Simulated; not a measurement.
# CH4FOSi: ladder of methods at one geometry from a Python script

How do the methods compare on CH4FOSi, in result and in cost? Aim: a ladder of methods at one geometry, for CH4FOSi, run from a script. SMILES: [CH2][SiH](O)F.

Computed with the Python package of the program. The levels of theory stand in the script.

## Step 1: Starting point

Bond lengths: C1–Si2 1.740 Å, Si2–O3 1.626 Å, Si2–F4 1.655 Å, C1–H5 1.136 Å, C1–H6 1.072 Å, Si2–H7 1.465 Å, O3–H8 1.031 Å. Angles: C1–Si2–O3 110.1°, C1–Si2–F4 110.0°, C1–Si2–H7 112.7°, O3–Si2–F4 105.1°, O3–Si2–H7 109.2°, F4–Si2–H7 109.5°, Si2–C1–H5 119.2°, Si2–C1–H6 124.7°, H5–C1–H6 116.1°, Si2–O3–H8 114.1°.

The script holds or builds the structure itself.

## Step 2: The script

Input file methods_ch4fosi.py:

```python
import dft as az

BASIS_SET = 'def2-SVP'

GEOMETRY = '''
C    -1.17780    0.43520    0.19560
Si    0.28160   -0.28890   -0.41420
O     1.16490   -0.88490    0.81440
F     1.23960    0.86680   -1.11150
H    -1.49930    1.45130   -0.19880
H    -1.84370   -0.03080    0.89470
H     0.02070   -1.35630   -1.38320
H     1.90620   -0.24960    1.14720
'''

ch4fosi = az.Crystal.molecule()
for line in GEOMETRY.strip().splitlines():
    symbol, *xyz = line.split()
    ch4fosi = ch4fosi.atom(symbol, [float(v) for v in xyz])

base = (
    ch4fosi.calculation()
    .basis(gaussian=BASIS_SET)
    .spin('collinear', total=1)
)

methods = ['mp2', 'ccsd', 'ccsd_t']
reports = [base.correlation(m).run().report for m in methods]
print(f'Hartree-Fock reference {reports[0]["reference_energy_ev"] / 27.211386246:.6f} Ha')
best = reports[-1]['free_energy_ev'] - reports[-1]['reference_energy_ev']
for method, each in zip(methods, reports):
    gained = each['free_energy_ev'] - each['reference_energy_ev']
    print(f'{method:8s} total {each["free_energy_ev"] / 27.211386246:.6f} Ha  correlation {gained:9.4f} eV  ({100 * gained / best:.1f} % of the last)')
```

## Step 3: The calls as engine input

The engine receives this input (first run):

```yaml
crystal:
  periodic: [false, false, false]
  atoms:
    - { symbol: C, position_ang: [-1.1778, 0.4352, 0.1956] }
    - { symbol: Si, position_ang: [0.2816, -0.2889, -0.4142] }
    - { symbol: O, position_ang: [1.1649, -0.8849, 0.8144] }
    - { symbol: F, position_ang: [1.2396, 0.8668, -1.1115] }
    - { symbol: H, position_ang: [-1.4993, 1.4513, -0.1988] }
    - { symbol: H, position_ang: [-1.8437, -0.0308, 0.8947] }
    - { symbol: H, position_ang: [0.0207, -1.3563, -1.3832] }
    - { symbol: H, position_ang: [1.9062, -0.2496, 1.1472] }
basis:
  gaussian:
    orbitals: def2-SVP
magnetization:
  spin_polarized: true
  initial_magnetization: 1.0
correlation:
  method: mp2
```

## Step 4: Launch

The run is started by

```bash
$ python methods_ch4fosi.py
```

Log:

```text
Hartree-Fock reference -503.228411 Ha
mp2      total -503.809450 Ha  correlation  -15.8109 eV  (92.7 % of the last)
ccsd     total -503.843389 Ha  correlation  -16.7344 eV  (98.1 % of the last)
ccsd_t   total -503.855188 Ha  correlation  -17.0555 eV  (100.0 % of the last)
```

Run time: 14 s. Hardware: 1 thread of AMD EPYC 9R45 (Zen 5), shared host; peak memory 0.54 GiB.

## Step 5: What changed from run to run

The engine's inputs for the other runs:

Run 2, against run 1:

```diff
@@ -19 +19 @@
-  method: mp2
+  method: ccsd
```

Run 3, against run 1:

```diff
@@ -19 +19 @@
-  method: mp2
+  method: ccsd_t
```

## Step 6: The engine's runs

One row for each of the 3 runs:

```csv
run,method,energy (eV),<S²>,iterations in all,CPU time (s)
1,mp2,-13709.3535,0.76,12,0.55
2,ccsd,-13710.2771,0.76,19,5.3
3,ccsd_t,-13710.5981,0.76,19,8.2
```

Correlation energies (total less mean field):

```csv
method,correlation (eV),share of the last,miss against the last (eV),CPU time (s)
mp2,-15.811,92.7 %,+1.245,0.55
ccsd,-16.734,98.1 %,+0.321,5.3
ccsd_t,-17.055,100.0 %,+0.000,8.2
```

## Step 7: Results

| quantity | value |
| --- | --- |
| runs compared | 3 |
| correlation energy, last run | -17.055 eV |

mp2 catches 93 % of the correlation energy of ccsd_t. The dearest, run 3 (ccsd_t), took some 15 times as long as run 1 (mp2). What to keep in mind:
- The geometry is a force-field or estimated start, not a minimum of this method, and the basis set is short of its limit. A lower total doesn't mark the better method: functionals have no common bound, and MP2 and coupled cluster aren't variational.
- The species is open-shell (spin multiplicity 2).
- Inner cores stay frozen, so this is valence correlation.
